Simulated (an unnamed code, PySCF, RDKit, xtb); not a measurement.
# TiBr3Cl: which of the isomers drawn lies lowest?, part 2 of 2

A sample of isomers of TiBr3Cl is drawn. Aim: find which of them has the lowest free energy at 298.15 K, then its properties. The sample is small against all isomers, and the most stable one of this formula need not be in it. One structure proposed beforehand is put among the starts (marked given), to see whether the search confirms or beats it.

xtb, the unnamed code and PySCF; isolated molecules. Earlier steps stand in the parts before.

### Step 13. Density, orbitals and dipole (PBE0/def2-SVPD)

Input file input.yaml:

```yaml
basis:
  gaussian:
    orbitals: def2-SVPD
crystal:
  periodic: [false, false, false]
  atoms:
    - symbol: Br
      position_ang: [0.298372, -1.540455, 0.339195]
    - symbol: Br
      position_ang: [1.891474, -4.262544, -1.715460]
    - symbol: Br
      position_ang: [-0.580301, -5.143565, 0.983319]
    - symbol: Cl
      position_ang: [-1.647088, -3.463056, -2.070260]
    - symbol: Ti
      position_ang: [-0.042059, -3.599616, -0.644816]
magnetization:
  spin_polarized: false
  initial_magnetization: 0
hamiltonian:
  xc: pbe0
output: {forces: true, orbitals: {seedname: orbitals}}
```

Launch:

```sh
$ dft run input.yaml --threads 2 --pin off --max-ram 6090MiB --events-out events.jsonl --progress --plain --runs-dir runs
```

The program printed (excerpt; [...] marks lines left out):

```text
Warning: RAYON_NUM_THREADS=2 ignored (pool sized by the plan → 2); use --threads N
Functional definition: PBE0
  name "PBE0"
[...]
1782 factors; integrals over basis functions are off by at most 8.9e-4 eV
[...]
mean field -245718.29305681 eV, -9029.9807159968 hartree, gradient 2.7e-5 eV, S^2 0.000000; 0 other end points of the search recorded, 0 dependent functions left out
[...]
reference -245718.29310913 eV, -9029.9807179194 hartree; 72, 72 occupied and 112, 112 virtual orbitals, 1782 factors
Total energy: -245718.29310913 eV, -9029.9807179194 hartree
Atom 0 at     0.298372    -1.540455     0.339195 Å, force     0.013411     0.085911     0.040329 eV/Å
Atom 1 at     1.891474    -4.262544    -1.715460 Å, force     0.079830    -0.027572    -0.045329 eV/Å
Atom 2 at    -0.580301    -5.143565     0.983319 Å, force    -0.023220    -0.064303     0.067185 eV/Å
Atom 3 at    -1.647088    -3.463056    -2.070260 Å, force    -0.160891     0.013689    -0.142889 eV/Å
Atom 4 at    -0.042059    -3.599616    -0.644816 Å, force     0.090869    -0.007725     0.080704 eV/Å
Dipole moment:     0.037735    -0.003211     0.033513 e Å
```

Wall time 7.8 s (2 threads of Intel Xeon 6975P-C (Granite Rapids), shared host); peak memory 0.78 GiB.

### Step 14. Electronic excitations (TD-PBE0/def2-SVPD)

An in-house driver calls PySCF's response routines at TD-PBE0/def2-SVPD; it has no typed input.

The program printed:

```text
coarse grid: 35768 points
cycle   1  E = -9029.8489958401  dE = -2.706e+00  |g| = 6.320e-01  |ddm| = 3.161e+00
cycle   2  E = -9022.2018664998  dE =  7.647e+00  |g| = 6.516e+00  |ddm| = 3.818e+00
cycle   3  E = -9029.7489916499  dE = -7.547e+00  |g| = 1.026e+00  |ddm| = 2.668e+00
cycle   4  E = -9029.9652758629  dE = -2.163e-01  |g| = 2.440e-01  |ddm| = 5.299e-01
cycle   5  E = -9029.9791563922  dE = -1.388e-02  |g| = 7.371e-02  |ddm| = 2.298e-01
cycle   6  E = -9029.9806639138  dE = -1.508e-03  |g| = 1.616e-02  |ddm| = 8.260e-02
cycle   7  E = -9029.9807214458  dE = -5.753e-05  |g| = 6.992e-03  |ddm| = 1.861e-02
cycle   8  E = -9029.9807346231  dE = -1.318e-05  |g| = 3.430e-04  |ddm| = 5.569e-03
cycle   9  E = -9029.9807346618  dE = -3.870e-08  |g| = 2.643e-04  |ddm| = 7.883e-04
final grid: 64224 points
cycle  10  E = -9029.9807205629  dE =  1.083e-07  |g| = 9.961e-04  |ddm| = 1.700e-03
cycle  11  E = -9029.9807157789  dE =  4.784e-06  |g| = 4.329e-03  |ddm| = 4.341e-03
cycle  12  E = -9029.9807208342  dE = -5.055e-06  |g| = 7.649e-05  |ddm| = 3.528e-03
cycle  13  E = -9029.9807208358  dE = -1.613e-09  |g| = 2.121e-05  |ddm| = 1.178e-04
cycle  14  E = -9029.9807208359  dE = -1.492e-10  |g| = 7.759e-06  |ddm| = 3.512e-05
converged SCF energy = -9029.9807208359

Static polarisability (au): isotropic 119.101, principal 110.577 123.363 123.365

Singlet excitations
state   eV       nm        f      main configurations
  1   3.5569    348.6   0.00214   H->L 0.75, H-1->L 0.11, H-2->L+1 0.11
  2   3.5570    348.6   0.00214   H->L+1 0.75, H-2->L 0.11, H-1->L+1 0.11
  3   3.6760    337.3   0.00000   H-1->L+1 0.32, H-2->L 0.32, H-1->L 0.18
  4   3.8046    325.9   0.00925   H-1->L 0.30, H-2->L+1 0.30, H-2->L 0.17
  5   3.8437    322.6   0.02056   H-2->L+1 0.28, H-1->L 0.27, H->L 0.18
  6   3.8438    322.6   0.02056   H-1->L+1 0.27, H-2->L 0.27, H->L+1 0.18
  7   4.1982    295.3   0.00000   H->L+4 0.84
  8   4.2124    294.3   0.00350   H->L+2 0.74, H-3->L+1 0.09

Triplet excitations (Tamm-Dancoff, eV): 3.3382 3.3383 3.5020
```

The roots found:

| excited state | energy (eV) | strength |
| --- | --- | --- |
| 1 | 3.557 | 0.0021 |
| 2 | 3.557 | 0.0021 |
| 3 | 3.676 | 0.0000 |
| 4 | 3.805 | 0.0092 |
| 5 | 3.844 | 0.0206 |
| 6 | 3.844 | 0.0206 |
| 7 | 4.198 | 0.0000 |
| 8 | 4.212 | 0.0035 |

### Step 15. NMR shieldings (GIAO PBE0/pcSseg-1)

An in-house driver calls PySCF's response routines at GIAO PBE0/pcSseg-1; it has no typed input.

The program printed:

```text
coarse grid: 35768 points
cycle   1  E = -9030.0447522929  dE = -3.106e+00  |g| = 1.368e+00  |ddm| = 3.055e+00
cycle   2  E = -9020.9056637666  dE =  9.139e+00  |g| = 8.002e+00  |ddm| = 3.295e+00
cycle   3  E = -9030.1909844226  dE = -9.285e+00  |g| = 5.181e-01  |ddm| = 2.780e+00
cycle   4  E = -9030.2089690100  dE = -1.798e-02  |g| = 1.568e-01  |ddm| = 2.316e-01
cycle   5  E = -9030.2111964903  dE = -2.227e-03  |g| = 6.725e-02  |ddm| = 1.344e-01
cycle   6  E = -9030.2121784197  dE = -9.819e-04  |g| = 1.937e-02  |ddm| = 6.537e-02
cycle   7  E = -9030.2122780350  dE = -9.962e-05  |g| = 4.120e-03  |ddm| = 1.621e-02
cycle   8  E = -9030.2122819858  dE = -3.951e-06  |g| = 7.020e-04  |ddm| = 3.247e-03
final grid: 64224 points
cycle   9  E = -9030.2122704367  dE = -3.120e-08  |g| = 1.045e-03  |ddm| = 2.110e-03
cycle  10  E = -9030.2122688220  dE =  1.615e-06  |g| = 2.855e-03  |ddm| = 2.970e-03
cycle  11  E = -9030.2122704758  dE = -1.654e-06  |g| = 1.074e-03  |ddm| = 2.313e-03
cycle  12  E = -9030.2122707277  dE = -2.519e-07  |g| = 7.467e-05  |ddm| = 8.574e-04
cycle  13  E = -9030.2122707293  dE = -1.613e-09  |g| = 9.774e-06  |ddm| = 7.156e-05
cycle  14  E = -9030.2122707294  dE = -7.822e-11  |g| = 4.352e-06  |ddm| = 2.594e-05
converged SCF energy = -9030.2122707294

GIAO shielding tensors (ppm)
atom      isotropic    diamagn.    paramagn.     s11        s22        s33       span
  0 Br     618.650    3125.085   -2506.435   -499.975   -341.005   2696.930   3196.905
  1 Br     618.696    3123.266   -2504.569   -499.900   -340.877   2696.866   3196.766
  2 Br     618.683    3123.014   -2504.330   -500.008   -340.846   2696.904   3196.912
  3 Cl     -26.777    1147.836   -1174.613   -502.605   -502.474    924.748   1427.353
  4 Ti   -1322.849    1602.575   -2925.424  -1477.450  -1245.564  -1245.532    231.918
```

Isotropic shieldings, averaged over atoms that the bond graph makes equivalent (absolute, not shifts; non-relativistic, which misses 10 ppm and more beside bromine and heavier atoms):

| atoms | shielding (ppm) |
| --- | --- |
| Br1, Br2, Br3 | 618.7 |
| Cl4 | -26.8 |
| Ti5 | -1322.8 |

### Step 16. The cation at the same geometry (PBE0/def2-SVPD)

Edit input.yaml of step 13 so:

```diff
@@ -1,4 +1 @@
-basis:
-  gaussian:
-    orbitals: def2-SVPD
 crystal:
@@ -16,7 +13,10 @@
       position_ang: [-0.042059, -3.599616, -0.644816]
+basis:
+  gaussian:
+    orbitals: def2-SVPD
+total_charge: 1
 magnetization:
-  spin_polarized: false
-  initial_magnetization: 0
+  spin_polarized: true
+  initial_magnetization: 1
 hamiltonian:
-  xc: pbe0
-output: {forces: true, orbitals: {seedname: orbitals}}
+  xc: {name: PBE0}
```

Launch:

```sh
$ dft run input.yaml --threads 2 --pin off --max-ram 6090MiB --events-out events.jsonl --progress --plain --runs-dir runs
```

The program printed (excerpt; [...] marks lines left out):

```text
Warning: RAYON_NUM_THREADS=2 ignored (pool sized by the plan → 2); use --threads N
Functional definition: PBE0
  name "PBE0"
[...]
1782 factors; integrals over basis functions are off by at most 8.9e-4 eV
[...]
mean field -245707.69036351 eV, -9029.5910742049 hartree, gradient 9.1e-6 eV, S^2 0.780281; 9 other end points of the search recorded, 0 dependent functions left out
reference -245707.69043710 eV, -9029.5910769092 hartree; 72, 71 occupied and 112, 113 virtual orbitals, 1782 factors
Total energy: -245707.69043710 eV, -9029.5910769092 hartree
```

Wall time 65 s (2 threads of Intel Xeon 6975P-C (Granite Rapids), shared host); peak memory 1.3 GiB.

Difference from the parent: 10.60 eV.

### Step 17. The anion at the same geometry (PBE0/def2-SVPD)

Input file input.yaml:

```yaml
crystal:
  periodic: [false, false, false]
  atoms:
    - {symbol: Br, position_ang: [0.298372, -1.540455, 0.339195]}
    - {symbol: Br, position_ang: [1.891474, -4.262544, -1.715460]}
    - {symbol: Br, position_ang: [-0.580301, -5.143565, 0.983319]}
    - {symbol: Cl, position_ang: [-1.647088, -3.463056, -2.070260]}
    - {symbol: Ti, position_ang: [-0.042059, -3.599616, -0.644816]}
basis:
  gaussian: {orbitals: def2-SVPD}
hamiltonian: {xc: pbe0}
magnetization: {spin_polarized: true, initial_magnetization: 1}
scf: {lower_state_search: off}
total_charge: -1
```

Launch:

```sh
$ dft run input.yaml --threads 2 --pin off --max-ram 6090MiB --events-out events.jsonl --progress --plain --runs-dir runs
```

The program printed (excerpt; [...] marks lines left out):

```text
Warning: RAYON_NUM_THREADS=2 ignored (pool sized by the plan → 2); use --threads N
Functional definition: PBE0
  name "PBE0"
[...]
1782 factors; integrals over basis functions are off by at most 8.9e-4 eV
[...]
mean field -245721.06681618 eV, -9030.0826497733 hartree, gradient 3.9e-6 eV, S^2 0.753928; 0 other end points of the search recorded, 0 dependent functions left out
reference -245721.06685476 eV, -9030.0826511913 hartree; 73, 72 occupied and 111, 112 virtual orbitals, 1782 factors
Total energy: -245721.06685476 eV, -9030.0826511913 hartree
Checks for a lower state left out: stability, starts, cluster_reference, orbital_swaps, neighbouring_geometries, increment
```

Wall time 8.7 s (2 threads of Intel Xeon 6975P-C (Granite Rapids), shared host); peak memory 0.88 GiB.

Parent less the species with the added electron: 2.77 eV.

### Step 18. The triplet at the same geometry (PBE0/def2-SVPD)

Input file input.yaml:

```yaml
basis:
  gaussian:
    orbitals: def2-SVPD
crystal:
  periodic: [false, false, false]
  atoms:
    - {symbol: Br, position_ang: [0.298372, -1.540455, 0.339195]}
    - {symbol: Br, position_ang: [1.891474, -4.262544, -1.715460]}
    - {symbol: Br, position_ang: [-0.580301, -5.143565, 0.983319]}
    - {symbol: Cl, position_ang: [-1.647088, -3.463056, -2.070260]}
    - {symbol: Ti, position_ang: [-0.042059, -3.599616, -0.644816]}
magnetization:
  spin_polarized: true
  initial_magnetization: 2
hamiltonian:
  xc: {name: PBE0}
```

Launch:

```sh
$ dft run input.yaml --threads 2 --pin off --max-ram 6090MiB --events-out events.jsonl --progress --plain --runs-dir runs
```

The program printed (excerpt; [...] marks lines left out):

```text
Warning: RAYON_NUM_THREADS=2 ignored (pool sized by the plan → 2); use --threads N
Functional definition: PBE0
  name "PBE0"
[...]
1782 factors; integrals over basis functions are off by at most 8.9e-4 eV
[...]
mean field -245715.34176259 eV, -9029.8722579346 hartree, gradient 2.6e-6 eV, S^2 2.008230; 16 other end points of the search recorded, 0 dependent functions left out
reference -245715.34181252 eV, -9029.8722597694 hartree; 73, 71 occupied and 111, 113 virtual orbitals, 1782 factors
Total energy: -245715.34181252 eV, -9029.8722597694 hartree
```

It took 2.7 min on 2 threads of Intel Xeon 6975P-C (Granite Rapids), shared host; peak memory 1.5 GiB.

It lies 2.95 eV above the singlet.

### Step 19. What came out

This closing draws on all 2 parts.

```
                                           quantity                                                                  value
                             lowest structure found                                      [Cl][Ti]([Br])([Br])[Br], singlet
                                      next finalist         [Cl][Ti]([Br])([Br])[Br] ‡, triplet, 53.9 kcal/mol higher in G
          share at equilibrium, among the finalists                                                                100.0 %
                                             funnel  8 starts, 2 minima at GFN2-xTB, 2 screening runs, 2 relaxed, 2 ranked
                     dipole moment (PBE0/def2-SVPD)                                                                 0.24 D
                       HOMO energy (PBE0/def2-SVPD)                                                               -8.84 eV
                       LUMO energy (PBE0/def2-SVPD)                                                               -3.93 eV
                     HOMO–LUMO gap (PBE0/def2-SVPD)                                                                4.91 eV
              lowest excitation (TD-PBE0/def2-SVPD)                                                    3.56 eV (f = 0.002)
lowest triplet excitation, same level, Tamm-Dancoff                                                                3.34 eV
                         vertical ionisation energy                                                               10.60 eV
                         vertical electron affinity                                                                2.77 eV
                      vertical triplet less singlet                                                               +2.95 eV
```

**Reading.** `[Cl][Ti]([Br])([Br])[Br]` comes out lowest. The margin of 53.9 kcal/mol over the next finalist is beyond the usual error of the last level; it says nothing of structures that weren't ranked. HF/STO-3G, r2SCAN-D4/def2-SVP, PBE0-D4/def2-SVP and MP2/def2-SVP already put its bonding pattern lowest among the structures in one piece; HF/def2-SVP favours the triplet [Cl][Ti]([Br])([Br])[Br]. The structure proposed beforehand is the winner. Lowest found is not proven lowest: the search is finite, and each finalist counts with one conformer. Only 1 drawn pattern was tried, so whole families of isomers are missing, and the result ranks this sample alone. The lowest isomer need not be the one that is made and kept in a bottle, which depends on barriers.

‡ marks the bonded skeleton alone, with all bonds drawn single: no Lewis structure was assigned that passes a check against the bond lengths.
